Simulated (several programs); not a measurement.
## MoSe2/WS2 (bilayer, stacking AA): methods side by side

A MoSe2/WS2 bilayer, stacking AA, relaxed with r2SCAN+rVV10 in the unnamed code, was computed with several methods. In-plane lattice: a = 3.231 Å, b = 3.231 Å, γ = 120.0°; thickness between the outer nuclei 10.24 Å. Mo has 6 Se at 2.51 Å; Se has 3 Mo at 2.51 Å; W has 6 S at 2.42 Å; S has 3 W at 2.42 Å. Note: simulated data, non-magnetic, for a generated structure that need not be the stable one.

```yaml
crystal:
  lattice:
    - [3.23085, 0.00000, 0.00000]
    - [-1.61542, 2.79800, 0.00000]
    - [0.00000, 0.00000, 44.15029]
  atoms:
    - { symbol: Mo, position: [0.33333, 0.66667, 0.23760] }
    - { symbol: Se, position: [0.66667, 0.33333, 0.27573] }
    - { symbol: Se, position: [0.66667, 0.33333, 0.19949] }
    - { symbol: W, position: [0.33333, 0.66667, 0.39659] }
    - { symbol: S, position: [0.66667, 0.33333, 0.43152] }
    - { symbol: S, position: [0.66667, 0.33333, 0.36166] }
```
The sheet repeats along a and b alone.

Gaps and times are for a single point on this cell. Times are rough, from shared hosts (Arm Neoverse V1; Arm Neoverse V2), and each method has its own mesh and cell size. GFN1-xTB (tblite), GFN2-xTB (tblite) treat a cluster of cells at its zone centre, which samples few k points: where these miss a band edge, the gap comes out too large for that reason alone. Gaps from k meshes are read at a limited set of points (mesh, symmetry points, PBE's band edges), so each method's own least gap may be somewhat smaller. xTB and the PM methods were fitted mostly to molecules, and can miss a solid's gap by electronvolts. Times of the plane-wave rungs are withheld (a dash), since they come from other jobs, hosts and meshes; the meshes of hybrids and Hartree-Fock don't converge their gaps to the digits shown. GLLB-SC's gap includes the derivative discontinuity. d marks a direct gap, i an indirect one (no mark: not told apart), a dash a value that wasn't computed or didn't pass its checks.

| method | kind | gap (eV) | atoms computed | processor time |
| --- | --- | --- | --- | --- |
| GFN1-xTB (tblite) | tight binding | 1.61 | cluster | – |
| GFN2-xTB (tblite) | tight binding | 1.32 | cluster | – |
| light PBE (260 eV, its own mesh) | light plane-wave | 1.03 d | 6 | 10 s |
| PBE | semilocal | 1.03 d | 6 | – |
| LDA | semilocal | 1.04 d | 6 | – |
| GLLB-SC (GPAW) | model potential | 1.49 | 6 | – |
| r2SCAN | semilocal | 1.15 d | 6 | – |
| PBE+SOC | semilocal | 0.92 d | 6 | – |
| PBE0 | hybrid | 2.13 d | 6 | – |
| HSE06 | hybrid | 1.48 d | 6 | – |
| Hartree-Fock | exact exchange | 5.35 d | 6 | – |

Against HSE06 (1.48 eV) the nearest gap at the points sampled is that of GLLB-SC (GPAW) (+0.01 eV) and the farthest that of Hartree-Fock (+3.88 eV). HSE06 is only a yardstick of convenience, and nearness to it can be luck.

Runs without a result: PM7 (MOPAC) (single point, out of time).

Only the rows marked +SOC include spin-orbit coupling.
